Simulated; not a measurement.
# HgPdF6: one candidate structure, part 3 of 3

Where does HgPdF6 go from the start given, ZrTiF6 type (Fm-3m, No. 225)?

DFT PBE, scalar-relativistic, plane waves, PAW. Earlier steps stand in the parts before.

## Step 4: Full relaxation

Contents of input.yaml:

```yaml
crystal:
  lattice:
    - [0.0, 4.2021498309, 4.2021498309]
    - [4.2021498309, 0.0, 4.2021498309]
    - [4.2021498309, 4.2021498309, 0.0]
  atoms:
    - { symbol: Hg, position: [0.0, 0.0, 0.0] }
    - { symbol: Pd, position: [0.5, 0.5, 0.5] }
    - { symbol: F, position: [0.268539277, 0.268539277, 0.731460723] }
    - { symbol: F, position: [0.731460723, 0.731460723, 0.268539277] }
    - { symbol: F, position: [0.731460723, 0.268539277, 0.268539277] }
    - { symbol: F, position: [0.268539277, 0.731460723, 0.731460723] }
    - { symbol: F, position: [0.268539277, 0.731460723, 0.268539277] }
    - { symbol: F, position: [0.731460723, 0.268539277, 0.731460723] }
basis:
  ecutwfc: 420
kpoints:
  mp_grid: { grid: [8, 8, 8] }
hamiltonian:
  xc: pbe
scf:
  occupations: { method: gaussian, width: 0.02 }
output:
  forces: true
  stress: true
  eigenvalues: true
relax:
  adjacent_minimum: "off"
  f_tol: 0.01
  max_steps: 80
  cell: { stress_tol: 0.05 }
```

The run is started by

```bash
> dft run input.yaml --threads 1 --pin off --max-ram 2560MiB --backend cpu --events-out ev --progress --plain --runs-dir out
```

The program printed:

```text
Warning: RAYON_NUM_THREADS=1 ignored (pool sized by the plan → 1); use --threads N
Engine: dft, x86_64-unknown-linux-gnu
Pseudopotentials: kind: paw
Pseudopotential: Hg, paw, valence charge 20, recommended cutoff 420 eV (normal), Hg.paw
Pseudopotential: Pd, paw, valence charge 18, recommended cutoff 420 eV (normal), Pd.paw
Pseudopotential: F, paw, valence charge 7, recommended cutoff 420 eV (normal), F.paw
Functional definition: PBE
  parameter kappa = 0.804
  parameter beta = 0.06672455060314922
  exchange = pbe_x(kappa = kappa, mu = beta*pi^2/3)
  correlation = pbe_c(beta = beta)
Crystal: 8 atoms, lattice volume = 148.404 Å³
Basis set: ecut = 420 eV, 2891 PW (Γ), exchange–correlation on 80×80×80 points (8 copies of the dense FFT grid, shifted against one another)
Bands: 48, of which v1, the nominal top of the filled ones, is band 40 counted from 1 (39 counted from 0)
Symmetry: 48 space group operations
Space group: Fm-3m (ITA 225), of the structure as read, at distance tolerance 5.3e-5 Å
k-points: 29 of 512
Non-local potential: Hg, projectors of the file, l = 0: 3, l = 1: 2, l = 2: 2, l = 3: 1
Non-local potential: Pd, projectors of the file, l = 0: 2, l = 1: 2, l = 2: 2, l = 3: 1
Non-local potential: F, projectors of the file, l = 0: 2, l = 1: 2, l = 2: 1
PAW form: soft (Blöchl's): semilocal exchange-correlation on the pseudo side does not see the compensation charge
PAW one-centre angular grid: Hg, 590 points (default); XC on 64 Gauss nodes
PAW one-centre angular grid: Pd, 590 points (default); XC on 64 Gauss nodes
PAW one-centre angular grid: F, 110 points (default); XC on 64 Gauss nodes
Initial density: superposition of atomic densities (neutral atoms: chi_scale 0, normalization atom), corrected by the library's trained network
Initial wavefunctions: pseudopotential atomic-orbital guess
Functional: x = pbe(κ = 0.804, μ = 0.2195149727645171), c = pbe(β = 0.06672455060314922)
SCF iter   1: F=—  HF=-25630.230041 eV  |F-HF|=—  |Δ(HF+E_count)|=         —  Δρ=7.30e-3  dr2=7.26e-2  ethr=1.77e-3  ⟨swp⟩=6.8  Hψ=5648  notcnv=0
preconditioner: auto → Resta (q_TF=auto, 2.461 Å⁻¹)  ε∞=4.1  [insulator: Δε(μ)=0.598 eV  Ē_g=13.787 eV  σ=0.020 eV  W_gap=1.00  n_scr=26 (ndim 8)  ℏωp=24.4 eV  f_vac=0.372  D(μ)=0.00/eV (n_scr^D=0)  ε∞_Penn≈4.1  vacuum switching on, ρ_ref=1.4e-2 e/Å³]
SCF iter   2: F=—  HF=-25630.213868 eV  |F-HF|=—  |Δ(HF+E_count)|=   1.62e-2  Δρ=3.86e-3  dr2=1.22e-2  ethr=9.07e-5  ⟨swp⟩=2.7  Hψ=2415  notcnv=0  defer=98
SCF iter   3: F=—  HF=-25630.210192 eV  |F-HF|=—  |Δ(HF+E_count)|=   3.68e-3  Δρ=1.38e-3  dr2=2.10e-3  ethr=1.52e-5  ⟨swp⟩=2.9  Hψ=2323  notcnv=0  defer=98
SCF iter   4: F=—  HF=-25630.209683 eV  |F-HF|=—  |Δ(HF+E_count)|=   5.09e-4  Δρ=6.87e-4  dr2=6.15e-4  ethr=2.63e-6  ⟨swp⟩=2.0  Hψ=2127  notcnv=0  defer=98
SCF iter   5: F=—  HF=-25630.209600 eV  |F-HF|=—  |Δ(HF+E_count)|=   8.29e-5  Δρ=2.20e-4  dr2=8.27e-5  ethr=7.69e-7  ⟨swp⟩=2.1  Hψ=1998  notcnv=0  defer=98
SCF iter   6: F=—  HF=-25630.209579 eV  |F-HF|=—  |Δ(HF+E_count)|=   2.07e-5  Δρ=6.16e-5  dr2=5.35e-6  ethr=1.03e-7  ⟨swp⟩=2.0  Hψ=1399  notcnv=0  defer=98
SCF iter   7: F=—  HF=-25630.209580 eV  |F-HF|=—  |Δ(HF+E_count)|=   5.99e-7  Δρ=1.17e-5  dr2=2.64e-7  ethr=6.69e-9  ⟨swp⟩=3.0  Hψ=2510  notcnv=0  defer=98
SCF iter   8: F=-25630.209580 eV  HF=-25630.209580 eV  |F-HF|=1.32e-8  |Δ(HF+E_count)|=   1.42e-8  Δρ=3.58e-6  dr2=1.94e-8  ethr=1.25e-10  ⟨swp⟩=9.8  Hψ=5537  notcnv=0
SCF 1 converged in 8 iterations: F = -25630.209580 eV  dr2 = 1.94e-8
relax step   1: F+E_penalty+E_count = -25630.20957996 eV  Δ(F+E_penalty+E_count) = +0.000e0 eV  max|allowed force component| = 5.428e-3 eV/Å  Δτ_max = 0.0000 Å  P = +0.098 GPa  Ω = 148.404 Å³  (8 SCF iters, dr2 threshold 1.00e-7 eV, accepted)
Crystal: 8 atoms, lattice volume = 148.565 Å³
Initial density: handed on by an earlier stage of this run
Initial wavefunctions: those handed on with the density
iter 1 solved again at ethr=4.00e-8 eV; its pass at ethr=3.10e-3 eV (dr2=3.20e-5 eV) is discarded
SCF iter   1: F=—  HF=-25630.209126 eV  |F-HF|=—  |Δ(HF+E_count)|=         —  Δρ=1.26e-4  dr2=2.16e-5  ethr=4.00e-8  ⟨swp⟩=2.0  Hψ=5724  notcnv=0
preconditioner: auto → Resta (q_TF=auto, 2.461 Å⁻¹)  ε∞=4.1  [insulator: Δε(μ)=0.480 eV  Ē_g=13.762 eV  σ=0.020 eV  W_gap=1.00  n_scr=26 (ndim 8)  ℏωp=24.4 eV  f_vac=0.373  D(μ)=0.00/eV (n_scr^D=0)  ε∞_Penn≈4.1]
SCF iter   2: F=—  HF=-25630.209096 eV  |F-HF|=—  |Δ(HF+E_count)|=   3.04e-5  Δρ=6.57e-5  dr2=3.67e-6  ethr=2.70e-8  ⟨swp⟩=2.1  Hψ=1890  notcnv=0
SCF iter   3: F=—  HF=-25630.209095 eV  |F-HF|=—  |Δ(HF+E_count)|=   6.00e-7  Δρ=3.76e-5  dr2=1.67e-6  ethr=4.59e-9  ⟨swp⟩=2.0  Hψ=2407  notcnv=0
SCF iter   4: F=—  HF=-25630.209095 eV  |F-HF|=—  |Δ(HF+E_count)|=   2.92e-7  Δρ=1.05e-5  dr2=1.44e-7  ethr=2.09e-9  ⟨swp⟩=2.6  Hψ=2092  notcnv=0
SCF iter   5: F=-25630.209095 eV  HF=-25630.209095 eV  |F-HF|=1.70e-8  |Δ(HF+E_count)|=   3.82e-8  Δρ=2.72e-6  dr2=1.86e-8  ethr=3.03e-11  ⟨swp⟩=2.1  Hψ=5118  notcnv=0
SCF 2 converged in 5 iterations: F = -25630.209095 eV  dr2 = 1.86e-8
relax step   2: F+E_penalty+E_count = -25630.20909489 eV  Δ(F+E_penalty+E_count) = +4.851e-4 eV  max|allowed force component| = 2.700e-3 eV/Å  Δτ_max = 0.0002 Å  P = +0.016 GPa  Ω = 148.565 Å³  energy of the carried Pulay correction = -5.373e-4 eV  (5 SCF iters, dr2 threshold 2.42e-8 eV, accepted)
Initial wavefunctions: pseudopotential atomic-orbital guess (no wavefunctions were taken with the density)
iter 1 solved again at ethr=3.18e-7 eV; its pass at ethr=3.10e-3 eV (dr2=2.55e-4 eV) is discarded
SCF iter   1: F=—  HF=-25630.209688 eV  |F-HF|=—  |Δ(HF+E_count)|=         —  Δρ=1.17e-5  dr2=5.02e-8  ethr=3.18e-7  ⟨swp⟩=3.0  Hψ=9462  notcnv=0
eigensolver tolerance schedule: the retry pair's looser diagonalisation over-reported the residual by 5068.65 of it (diagonalisation noise at 1.08 of the residual, at the tolerance the schedule requests for it); recorded, not acted on — ethr = c·dr2/N_el stays at c = 1.0e-1
preconditioner: auto → Resta (q_TF=auto, 2.461 Å⁻¹)  ε∞=4.1  [insulator: Δε(μ)=0.479 eV  Ē_g=13.762 eV  σ=0.020 eV  W_gap=1.00  n_scr=26 (ndim 8)  ℏωp=24.4 eV  f_vac=0.373  D(μ)=0.00/eV (n_scr^D=0)  ε∞_Penn≈4.1]
SCF iter   2: F=—  HF=-25630.209657 eV  |F-HF|=—  |Δ(HF+E_count)|=   3.13e-5  Δρ=6.25e-6  dr2=3.29e-8  ethr=6.28e-11  ⟨swp⟩=2.7  Hψ=2617  notcnv=0
SCF iter   3: F=—  HF=-25630.209657 eV  |F-HF|=—  |Δ(HF+E_count)|=   1.60e-9  Δρ=3.43e-6  dr2=1.34e-8  ethr=4.11e-11  ⟨swp⟩=2.6  Hψ=2230  notcnv=0
SCF iter   4: F=—  HF=-25630.209657 eV  |F-HF|=—  |Δ(HF+E_count)|=   2.76e-9  Δρ=1.29e-6  dr2=2.34e-9  ethr=1.67e-11  ⟨swp⟩=2.4  Hψ=2180  notcnv=0
SCF iter   5: F=—  HF=-25630.209657 eV  |F-HF|=—  |Δ(HF+E_count)|=   1.62e-9  Δρ=5.76e-7  dr2=6.84e-10  ethr=2.92e-12  ⟨swp⟩=2.0  Hψ=2009  notcnv=0
SCF iter   6: F=-25630.209657 eV  HF=-25630.209657 eV  |F-HF|=1.35e-10  |Δ(HF+E_count)|=  6.77e-10  Δρ=1.68e-7  dr2=5.66e-11  ethr=1.00e-12  ⟨swp⟩=3.0  Hψ=5251  notcnv=0
SCF 3 converged in 6 iterations: F = -25630.209657 eV  dr2 = 5.66e-11
relax step   3: F+E_penalty+E_count = -25630.20965698 eV  Δ(F+E_penalty+E_count) = -5.621e-4 eV  max|allowed force component| = 2.705e-3 eV/Å  Δτ_max = 0.0000 Å  P = +0.024 GPa  Ω = 148.565 Å³  stress off target by 2.36e-2 GPa  SCF on the basis re-selected at this cell (its energy is not comparable with the rows above)  (6 SCF iters)
basis re-selected at this cell: Δ(F+E_penalty+E_count) = -5.621e-4 eV, ΔP = +0.007 GPa vs the last step (what re-selecting the basis moved, of the pressure what is left beyond the Pulay correction that the steps carried, after the strain that the cell walked since its last selection, with what the two solves' SCF thresholds leave and, on support functions, any second-order correction that the steps lacked; it is no measure of the basis error at this ecutwfc). This SCF's stress stands 2.36e-2 GPa from its target on what of the cell is left free (relax.cell.stress_tol is 5.00e-2 GPa) and its largest allowed force component is 2.70e-3 eV/Å (relax.f_tol is 1.00e-2 eV/Å): within both
SCF converged after 6 iterations
Free energy (F): -25630.209657 eV
Harris-Foulkes:  -25630.209657 eV  (|F-HF|=1.35e-10)
Internal energy: -25630.209657 eV  (E = F + TS)
E sigma→0 (E₀):  -25630.209657 eV
Fermi energy:    1.249992 eV
--- Per-component energies (eV) ---
  E_band       = -1385.503215
  E_kinetic    = 2332.706076
  E_local      = -12220.961442  (includes V_loc(G=0)·N_el)
  E_nonlocal   = 735.098827
  E_hartree    = 4999.069053
  E_xc         = -857.968576
  E_vxc        = -1074.336469  (∫ρ·V_xc dr)
  E_paw        = -14892.564940  (= ΣΔE_a)
  E_vpaw       = -1156.162027  (= ΣTr[D̂ρ^β])
  E_aug_tail   = 0.013374  (compensation charges beyond the density's cutoff)
  E_ewald      = -5725.602029
  E_smearing   = -0.000000  (= −TS)
  E_closure    = -0.000000  (closes the sum)
  Σ components = -25630.209657   (vs F -25630.209657, Δ=0.00e0)
--- Forces (eV/Å), atoms counted from 1 ---
  atom   1  Hg     0.00000000    -0.00000000    -0.00000000
  atom   2  Pd     0.00000000    -0.00000000    -0.00000000
  atom   3  F      0.00000000    -0.00000000    -0.00270475
  atom   4  F     -0.00000000     0.00000000     0.00270475
  atom   5  F     -0.00270475    -0.00000000    -0.00000000
  atom   6  F      0.00270475     0.00000000     0.00000000
  atom   7  F      0.00000000    -0.00270475     0.00000000
  atom   8  F     -0.00000000     0.00270475    -0.00000000
  max |Σ_I F_I| component: 3.90e-18 eV/Å
--- Stress (GPa, compression-positive) ---
        0.023617      -0.000000       0.000000
       -0.000000       0.023617      -0.000000
        0.000000      -0.000000       0.023617
  P = ⅓ Tr σ = 0.0236 GPa (0.236 kbar)
--- Band table (eV; the first three rows and the last of 29) ---
  k-point 0: bands = ["-111.2828", "-84.1717", "-59.8046", "-59.8046", "-59.8046", "-49.8085", "-49.8085", "-49.8085", "-20.3853", "-20.0131", "-20.0131", "-19.8837", "-19.8837", "-19.8837", "-5.5616", "-5.5616", "-4.8450", "-3.7744", "-3.7744", "-3.7744", "-2.7380", "-2.7380", "-2.7380", "-2.5347", "-2.5347", "-2.5347", "-1.9653", "-1.9653", "-0.7394", "-0.7394", "-0.7394", "-0.6140", "-0.6140", "-0.6140", "-0.1151", "-0.1151", "-0.1151", "0.8942", "0.8942", "0.8942", "3.7042", "3.7042", "4.1617", "9.7849", "11.6673", "11.6673", "11.6673", "12.0227"]
  k-point 1: bands = ["-111.2828", "-84.1717", "-59.8046", "-59.8046", "-59.8046", "-49.8085", "-49.8085", "-49.8085", "-20.3729", "-20.0119", "-20.0119", "-19.8977", "-19.8850", "-19.8850", "-5.5035", "-5.5035", "-4.7729", "-3.7473", "-3.7434", "-3.7434", "-3.0950", "-3.0950", "-2.8563", "-2.5845", "-2.5845", "-2.5483", "-1.6512", "-1.6512", "-0.7622", "-0.6575", "-0.6575", "-0.6000", "-0.5953", "-0.5953", "-0.1426", "-0.1426", "-0.1307", "0.8786", "0.8897", "0.8897", "3.6027", "3.6027", "4.2993", "9.6731", "11.6069", "11.7099", "11.7099", "12.0976"]
  k-point 2: bands = ["-111.2828", "-84.1717", "-59.8046", "-59.8046", "-59.8046", "-49.8085", "-49.8085", "-49.8085", "-20.3395", "-20.0091", "-20.0091", "-19.9351", "-19.8884", "-19.8884", "-5.3311", "-5.3311", "-4.5648", "-3.6698", "-3.6650", "-3.6650", "-3.6444", "-3.6444", "-3.1133", "-2.7233", "-2.7233", "-2.6733", "-1.2518", "-1.2518", "-0.7885", "-0.5611", "-0.5512", "-0.5512", "-0.4028", "-0.4028", "-0.2183", "-0.2183", "-0.1730", "0.8377", "0.8780", "0.8780", "3.3412", "3.3412", "4.6385", "9.4012", "11.3109", "11.8096", "11.8096", "12.5770"]
  k-point 28: bands = ["-111.2828", "-84.1717", "-59.8046", "-59.8046", "-59.8046", "-49.8085", "-49.8085", "-49.8085", "-20.2792", "-20.0937", "-20.0062", "-19.9145", "-19.8895", "-19.8895", "-5.4996", "-5.3694", "-4.3916", "-4.3866", "-3.5836", "-3.5836", "-3.4233", "-2.8841", "-2.8559", "-2.8559", "-2.5063", "-2.5063", "-1.2511", "-1.1758", "-1.0047", "-1.0047", "-0.7825", "-0.6457", "-0.5389", "-0.5389", "-0.2032", "-0.2032", "-0.0974", "0.8990", "0.8990", "1.0097", "2.1861", "3.1845", "6.1480", "10.1190", "10.1190", "10.3853", "13.2255", "13.4534"]
--- Relaxed structure (2 steps of the walk, 2 accepted, 1 SCFs on fresh bases) ---
  F+E_penalty+E_count = -25630.20965698 eV   max|allowed force component| = 2.705e-3 eV/Å   (the final SCF, on the basis selected at the relaxed cell)
  cell:  # Å, volume = 148.5647 Å³
    - [4.5778733108046314e-36, 4.203669222947565, 4.203669222947565]
    - [4.203669222947565, -1.0810249747525068e-35, 4.203669222947565]
    - [4.203669222947565, 4.203669222947565, -1.0573892158108526e-36]
  atoms:
    - { symbol: Hg, position: [5.643997353145528e-21, -2.4188560084909418e-21, -2.4188560084909384e-21] }
    - { symbol: Pd, position: [0.5, 0.5, 0.5] }
    - { symbol: F, position: [0.26856580751359593, 0.26856580751359593, 0.7314341924864041] }
    - { symbol: F, position: [0.7314341924864042, 0.7314341924864042, 0.2685658075135958] }
    - { symbol: F, position: [0.7314341924864041, 0.26856580751359593, 0.26856580751359593] }
    - { symbol: F, position: [0.2685658075135958, 0.7314341924864042, 0.7314341924864043] }
    - { symbol: F, position: [0.26856580751359593, 0.7314341924864041, 0.26856580751359593] }
    - { symbol: F, position: [0.7314341924864042, 0.2685658075135958, 0.7314341924864043] }
```

Run time: 18 s. Hardware: 1 thread of Intel Xeon 6975P-C (Granite Rapids), shared host; peak memory 0.56 GiB.

Step by step:

```
step  E - E(step 1) (eV/cell)  largest force component (eV/Å)  pressure (GPa)  volume (Å³)
   1                   0.0000                          0.0054            0.10       148.40
   2                   0.0005                          0.0027            0.02       148.56
   3                  -0.0001                          0.0027            0.02       148.56
```

Step 1 is the start. Step 3 repeats the geometry before it on a plane-wave basis chosen anew for that cell, so its energy need not be comparable with the rows above.

Lengths and angles in the start's conventional setting:

|  | before | after | change |
| --- | --- | --- | --- |
| a (Å) | 8.404 | 8.407 | 0.0 % |
| b (Å) | 8.404 | 8.407 | 0.0 % |
| c (Å) | 8.404 | 8.407 | 0.0 % |
| volume (Å³/atom) | 18.55 | 18.57 | +0.1 % |
| shortest distance (Å) | 1.945 | 1.946 | 0.0 % |
| space group (0.01 Å) | Fm-3m | Fm-3m | same |

Forces and stress were held to the start's 48 operations: a distortion of lower symmetry was not tested.

## Step 5: Results

This closing draws on all 3 parts. Changes of volume or cell count from the first structure of part 1.

Formation energies count from the elements, computed with the same settings in runs not shown here.

```
                          quantity                                                                      value
               cell (conventional)  a = 8.407 Å, b = 8.407 Å, c = 8.407 Å, α = 90.00°, β = 90.00°, γ = 90.00°
                       space group                                                            Fm-3m (No. 225)
                            volume                                                              18.57 Å³/atom
                   gap on the mesh                                                                    0.48 eV
formation energy from the elements                                                             -1.294 eV/atom
```

What this shows: The space group stayed Fm-3m, and from the first guess the volume went from 17.34 to 18.57 Å³/atom. With -1.29 eV/atom it lies under the elements, which doesn't yet make it stable against other compounds of them. These runs have no spin-orbit coupling; with Hg it would split and shift bands.

The gaps are Kohn-Sham values of a semilocal functional, not quasiparticle or optical gaps. Such gaps usually fall short of the measured ones; spin-orbit coupling, left out here, narrows gaps with Hg, so the two errors partly cancel. Counted by bands, a gap of 0.06 eV stays open on the mesh in one run that reads as metallic: the smearing reaches across it.
